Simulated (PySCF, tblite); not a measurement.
# C5H12B2Si: geometry, infrared bands and NMR shifts

What infrared bands and NMR shifts should C5H12B2Si (`CB(C)B(C)C#C[SiH3]`) show?

Programs: tblite 0.8.0 and PySCF 2.14.0, with density-fitted response routines of our own. Each step states its level of theory. These are calculated values for one molecule in the gas phase, unless marked as measured. Atoms count from 0, in the outputs and in this text.

## 1. Starting geometry

20 atoms, charge 0, multiplicity 1; geometry from: force field or distance geometry start.

Bonds of the start (Å): C0–B1 1.57, B1–C2 1.59, B1–B3 1.68, B3–C4 1.63, B3–C5 1.55, C5–C6 1.21, C6–Si7 1.82, C0–H8 1.10, C0–H9 1.13, C0–H10 1.11, C2–H11 1.12, C2–H12 1.14, C2–H13 1.09, C4–H14 1.12, C4–H15 1.11, C4–H16 1.11, Si7–H17 1.49, Si7–H18 1.48, Si7–H19 1.48.

## 2. Optimising the geometry with GFN2-xTB

What the job is given:

```
{"job": {"kind": "relax", "xc": "GFN2-xTB", "basis": "xTB"}, "charge": 0, "multiplicity": 1}
C     -2.022000     1.426600    -1.138100
B     -1.430000     0.290100    -0.235800
C     -2.100800    -1.148900    -0.221800
B     -0.165500     0.577500     0.832600
C     -0.411900    -0.150200     2.265400
C      1.240000     0.330000     0.221900
C      2.338300     0.144300    -0.263100
Si     3.989300    -0.164600    -0.964200
H     -1.464500     1.544300    -2.080100
H     -3.070800     1.130800    -1.445800
H     -2.051700     2.334100    -0.503200
H     -2.781300    -1.223800    -1.103400
H     -2.748400    -1.311300     0.699200
H     -1.340800    -1.929800    -0.279100
H      0.074000    -1.147200     2.130800
H      0.116600     0.361000     3.096800
H     -1.490500    -0.302000     2.457200
H      3.961700    -1.355200    -1.859900
H      4.368700     1.056900    -1.705200
H      4.984500    -0.452000     0.092800
```

Command:

```
$ OMP_NUM_THREADS=1 python probes_run.py task.json out
```

The driver reads the jobs from task.json and runs them one after another.

Log:

```text
step      E/eV     max force
  0    -568.39245    2.525
  1    -568.63454    1.851
  2    -568.77188    3.431
  3    -568.84118    2.744
  4    -568.89780    0.946
  5    -568.92761    0.343
  6    -568.95286    0.788
  7    -568.97932    0.808
  8    -569.00016    0.445
  9    -569.01596    0.319
 10    -569.02981    0.435
 11    -569.04249    0.453
 12    -569.05233    0.258
 13    -569.05917    0.215
 14    -569.06417    0.219
 15    -569.06951    0.246
 16    -569.07620    0.221
 17    -569.08328    0.246
 18    -569.08923    0.179
 19    -569.09375    0.139
 20    -569.09744    0.147
 21    -569.10096    0.183
 22    -569.10439    0.159
 23    -569.10788    0.159
 24    -569.11219    0.158
 25    -569.11769    0.209
 26    -569.12322    0.227
 27    -569.12755    0.149
 28    -569.13127    0.180
 29    -569.13551    0.180
 30    -569.14098    0.230
 31    -569.14777    0.238
 32    -569.15498    0.219
 33    -569.16206    0.195
 34    -569.16904    0.186
 35    -569.17533    0.175
 36    -569.17958    0.247
 37    -569.18228    0.132
 38    -569.18478    0.103
 39    -569.18703    0.069
 40    -569.18806    0.076
 41    -569.18946    0.068
 42    -569.19042    0.068
 43    -569.19121    0.060
 44    -569.19163    0.051
 45    -569.19190    0.044
 46    -569.19217    0.045
 47    -569.19258    0.050
 48    -569.19312    0.047
 49    -569.19371    0.049
 50    -569.19426    0.052
 51    -569.19478    0.048
 52    -569.19526    0.043
 53    -569.19567    0.048
 54    -569.19604    0.043
 55    -569.19637    0.050
 56    -569.19669    0.046
 57    -569.19700    0.036
 58    -569.19730    0.036
 59    -569.19758    0.043
 60    -569.19782    0.047
 61    -569.19802    0.035
 62    -569.19818    0.030
 63    -569.19834    0.037
 64    -569.19852    0.044
 65    -569.19870    0.039
 66    -569.19885    0.027
 67    -569.19895    0.022
 68    -569.19904    0.019
 69    -569.19911    0.021
 70    -569.19918    0.022
 71    -569.19924    0.023
 72    -569.19933    0.028
 73    -569.19946    0.034
 74    -569.19959    0.027
 75    -569.19968    0.017
 76    -569.19972    0.015
 77    -569.19976    0.015
 78    -569.19983    0.019
 79    -569.19991    0.022
 80    -569.19998    0.018
 81    -569.20003    0.016
 82    -569.20007    0.017
 83    -569.20010    0.016
 84    -569.20013    0.012
 85    -569.20014    0.005
```

Along the way: (not every step is listed)

```
step  energy from step 0 (eV)  largest force (eV/Å)
   0                   0.0000                2.5245
   1                  -0.2421                1.8508
   2                  -0.3794                3.4314
   3                  -0.4487                2.7444
   4                  -0.5053                0.9458
   5                  -0.5352                0.3429
   6                  -0.5604                0.7884
   7                  -0.5869                0.8081
   8                  -0.6077                0.4454
  15                  -0.6771                0.2459
  22                  -0.7119                0.1585
  29                  -0.7431                0.1800
  36                  -0.7871                0.2475
  43                  -0.7988                0.0599
  50                  -0.8018                0.0525
  57                  -0.8045                0.0362
  64                  -0.8061                0.0442
  71                  -0.8068                0.0230
  78                  -0.8074                0.0188
  80                  -0.8075                0.0184
  81                  -0.8076                0.0158
  82                  -0.8076                0.0172
  83                  -0.8076                0.0158
  84                  -0.8077                0.0117
  85                  -0.8077                0.0054
```

Distances of close pairs at the start and the end, largest changes first:

```
  bond  before (Å)  after (Å)  change (Å)
C2–H12       1.138      1.091      -0.046
 B3–C5       1.552      1.506      -0.046
 C0–H9       1.132      1.088      -0.044
 B3–C4       1.626      1.590      -0.036
 B1–B3       1.680      1.649      -0.031
C2–H11       1.116      1.088      -0.028
C4–H14       1.117      1.090      -0.027
C6–Si7       1.820      1.844      +0.023
```

The end geometry stands in the next job.

## 3. Vibrational analysis with GFN2-xTB

What the job is given:

```
{"job": {"kind": "ir", "xc": "GFN2-xTB", "basis": "xTB"}, "charge": 0, "multiplicity": 1}
C     -2.015971     1.368559    -0.889379
B     -1.481545     0.029343    -0.232920
C     -2.264540    -1.301601    -0.590031
B     -0.178384     0.028950     0.777902
C     -0.297897     0.078420     2.362150
C      1.219156    -0.035071     0.220309
C      2.336926    -0.072766    -0.258333
Si     4.034309    -0.115297    -0.976531
H     -1.446974     1.526156    -1.807096
H     -3.065427     1.331094    -1.174809
H     -1.858940     2.255849    -0.279615
H     -2.812286    -1.247057    -1.528760
H     -3.004470    -1.472674     0.193568
H     -1.635420    -2.189114    -0.613700
H     -0.078857    -0.914915     2.754966
H      0.434419     0.748790     2.808284
H     -1.283907     0.359395     2.724044
H      4.109366    -1.225621    -1.932195
H      4.268043     1.162833    -1.657186
H      5.017251    -0.304595     0.096294
```

Log:

```text
mode    cm-1     km/mol
  1       4.6      0.01
  2      26.1      1.68
  3      41.0      0.25
  4      44.9      0.11
  5      60.7      0.76
  6      83.6      0.26
  7     101.1      2.65
  8     115.6      0.69
  9     132.4      0.66
 10     188.8      0.75
 11     274.3      0.04
 12     275.0      0.42
 13     348.5      0.36
 14     425.0      0.18
 15     460.8      8.21
 16     477.5      8.73
 17     532.2     86.20
 18     540.2     85.01
 19     650.9      0.32
 20     704.5      2.88
 21     781.3     46.67
 22     785.7    216.44
 23     792.5    526.21
 24     796.2    251.99
 25     831.3    115.57
 26     840.5     33.52
 27     870.6      3.75
 28     895.6     30.70
 29     996.9     97.98
 30    1083.2     63.01
 31    1112.3    106.85
 32    1162.9     29.11
 33    1370.7     10.39
 34    1373.4     21.87
 35    1380.9      2.65
 36    1480.3      3.85
 37    1483.1      1.51
 38    1484.0      2.47
 39    1494.7      3.71
 40    1498.5      2.31
 41    1503.3      1.49
 42    2205.0     46.76
 43    2223.0    440.19
 44    2226.7    443.29
 45    2241.8    159.37
 46    2988.3      1.46
 47    2991.3     44.01
 48    2996.7     20.14
 49    3017.0      6.69
 50    3020.6     11.01
 51    3022.1    119.58
 52    3026.4      6.03
 53    3027.5     44.76
 54    3033.6     38.85
```

Which atoms move in the most intense modes:

```
cm⁻¹  km/mol                         atoms
 786   216.4            H18 50 %, H17 44 %
 792   526.2  H18 39 %, H19 37 %, H17 13 %
 796   252.0            H19 52 %, H17 35 %
 831   115.6    B1 27 %, H8 16 %, H12 16 %
2223   440.2            H19 65 %, H17 21 %
2227   443.3            H18 53 %, H17 41 %
2242   159.4  H18 35 %, H17 34 %, H19 28 %
3022   119.6             H11 37 %, H9 36 %
```

## 4. Nuclear shieldings: PBE0/pcSseg-1

Settings changed since step 3:

```diff
@@ -1,2 +1,2 @@
-{"job": {"kind": "ir", "xc": "GFN2-xTB", "basis": "xTB"}, "charge": 0, "multiplicity": 1}
+{"job": {"kind": "nmr", "xc": "PBE0", "basis": "pcSseg-1"}, "charge": 0, "multiplicity": 1}
 C     -2.015971     1.368559    -0.889379
```

With the program's defaults for keys left out, this is: GIAO PBE0/pcSseg-1 NMR shielding, non-relativistic, gas phase.

Log:

```text
coarse grid: 16672 points
cycle   1  E = -536.2820494933  dE =  4.846e-01  |g| = 5.580e-01  |ddm| = 3.950e+00
cycle   2  E = -536.2626005708  dE =  1.945e-02  |g| = 6.170e-01  |ddm| = 1.185e+00
cycle   3  E = -536.3616329344  dE = -9.903e-02  |g| = 1.563e-01  |ddm| = 6.511e-01
cycle   4  E = -536.3675687046  dE = -5.936e-03  |g| = 4.196e-02  |ddm| = 1.306e-01
cycle   5  E = -536.3680142874  dE = -4.456e-04  |g| = 6.423e-03  |ddm| = 3.895e-02
cycle   6  E = -536.3680261466  dE = -1.186e-05  |g| = 1.831e-03  |ddm| = 1.015e-02
cycle   7  E = -536.3680271458  dE = -9.993e-07  |g| = 3.345e-04  |ddm| = 2.333e-03
final grid: 154848 points
cycle   8  E = -536.4103578338  dE = -3.910e-05  |g| = 8.363e-03  |ddm| = 3.432e-02
cycle   9  E = -536.4103542648  dE =  3.569e-06  |g| = 9.155e-03  |ddm| = 1.439e-02
cycle  10  E = -536.4103756295  dE = -2.136e-05  |g| = 1.085e-03  |ddm| = 7.628e-03
cycle  11  E = -536.4103759030  dE = -2.735e-07  |g| = 3.816e-04  |ddm| = 1.011e-03
cycle  12  E = -536.4103759388  dE = -3.585e-08  |g| = 8.913e-05  |ddm| = 3.871e-04
cycle  13  E = -536.4103759412  dE = -2.427e-09  |g| = 1.708e-05  |ddm| = 1.410e-04
cycle  14  E = -536.4103759413  dE = -7.412e-11  |g| = 5.078e-06  |ddm| = 2.633e-05
converged SCF energy = -536.4103759413

GIAO shielding tensors (ppm)
atom      isotropic    diamagn.    paramagn.     s11        s22        s33       span
  0 C      170.105     253.480     -83.375    148.099    176.535    185.680     37.581
  1 B       -1.281     192.511    -193.792    -81.533    -43.314    121.005    202.538
  2 C      170.124     253.010     -82.887    148.834    176.326    185.211     36.376
  3 B       12.152     193.010    -180.858   -106.996     13.051    130.401    237.397
  4 C      170.145     253.022     -82.876    139.073    179.004    192.359     53.285
  5 C       59.970     261.165    -201.195    -60.051    -43.752    283.714    343.765
  6 C       35.917     267.257    -231.340    -19.725     19.792    107.685    127.410
  7 Si     448.965     882.735    -433.770    437.888    445.996    463.011     25.123
  8 H       30.909      31.990      -1.080     27.192     29.196     36.340      9.148
  9 H       30.594      30.172       0.422     27.305     29.345     35.133      7.827
 10 H       30.288      31.857      -1.569     27.004     29.320     34.541      7.538
 11 H       30.579      30.844      -0.264     27.503     29.312     34.922      7.419
 12 H       30.976      29.908       1.068     27.327     29.161     36.440      9.113
 13 H       30.298      32.428      -2.130     26.895     29.283     34.715      7.820
 14 H       31.006      30.310       0.696     27.358     29.120     36.540      9.182
 15 H       30.523      30.524      -0.001     26.737     29.383     35.449      8.712
 16 H       30.180      30.929      -0.749     27.266     29.411     33.863      6.597
 17 H       27.299      29.368      -2.069     24.011     25.943     31.944      7.933
 18 H       27.290      29.304      -2.014     24.092     25.919     31.859      7.767
 19 H       27.296      28.553      -1.258     23.817     25.813     32.257      8.440
```

Wall time 2.1 min (1 thread of Intel Xeon at 2.50GHz, shared host); peak memory 0.91 GiB.

The references, computed at this level on geometries of the same kind, shield at (ppm): 1H TMS 31.72, 13C TMS 186.9, 29Si TMS 349.2, 11B BF3·OEt2 100.1. Their shielding less the atom's gives the shift. The references are single molecules in the gas phase. Atoms listed in one row are averaged.

```
                     atoms                              environment  σ (ppm)  δ (ppm)  δ scaled to CDCl3
                        C6                            alkyne carbon     35.9    151.0              145.5
                        C5                            alkyne carbon     60.0    127.0              122.0
                    C0, C2                methyl carbon bonded to B    170.1     16.8               14.5
                        C4                methyl carbon bonded to B    170.1     16.8               14.5
             H17, H18, H19        hydrogen on a silicon bonded to C    27.29     4.42                  –
             H14, H15, H16  hydrogen on a methyl carbon bonded to B    30.57     1.15               1.19
H8, H9, H10, H11, H12, H13  hydrogen on a methyl carbon bonded to B    30.61     1.11               1.15
                        B1                   boron bonded to 2 C, B     -1.3    101.3                  –
                        B3                   boron bonded to 2 C, B     12.2     87.9                  –
                       Si7                 silicon bonded to C, 3 H    449.0    -99.8                  –
```

The scaled column applies a straight-line fit of computed shieldings to shifts measured in CDCl3 (root-mean-square error 0.16 ppm for H, 1.9 ppm for C).

The run also stored atomic charges by several schemes (e):

```
 atoms  Mulliken    IAO  Hirshfeld  ESP fit
C0, C2     -0.51  -0.56      -0.19    -0.66
    B1      0.24   0.23       0.15     0.47
    B3      0.36   0.14       0.13     0.49
    C4     -0.51  -0.55      -0.18    -0.68
    C5     -0.10  -0.09      -0.10    -0.35
    C6     -0.42  -0.32      -0.14    -0.15
   Si7      0.51   0.63       0.34     0.44
```

Mayer bond orders: C0–B1 1.04, B1–C2 1.04, B1–B3 0.95, B3–C4 1.02, B3–C5 1.07, C5–C6 2.42, C6–Si7 0.98.

## 5. Outcome

| quantity | value |
| --- | --- |
| strongest single infrared mode (GFN2-xTB) | 792 cm⁻¹, 526 km/mol |
| zero-point energy (GFN2-xTB) | 93.7 kcal/mol |
| 13C shifts against TMS (PBE0/pcSseg-1, means over atoms taken as alike) | 151.0, 127.0, 16.8, 16.8 ppm |
| 1H shifts against TMS (PBE0/pcSseg-1, means over atoms taken as alike) | 4.42, 1.15, 1.11 ppm |
| 11B shifts against BF3·OEt2 (PBE0/pcSseg-1) | 101.3, 87.9 ppm |
| 29Si shifts against TMS (PBE0/pcSseg-1) | -99.8 ppm |

In words: Over 85 steps the energy fell by 0.808 eV; of the close pairs, C2–H12 changed most, 1.138 to 1.091 Å. All 54 modes are real, so the xTB geometry is a minimum. GFN2-xTB is a fitted tight-binding method: band positions and strengths are rough. Its intensities can rank the bands wrongly. At PBE0/pcSseg-1: The widest tensor belongs to C5: span 344 ppm, with a paramagnetic part of -201 ppm.
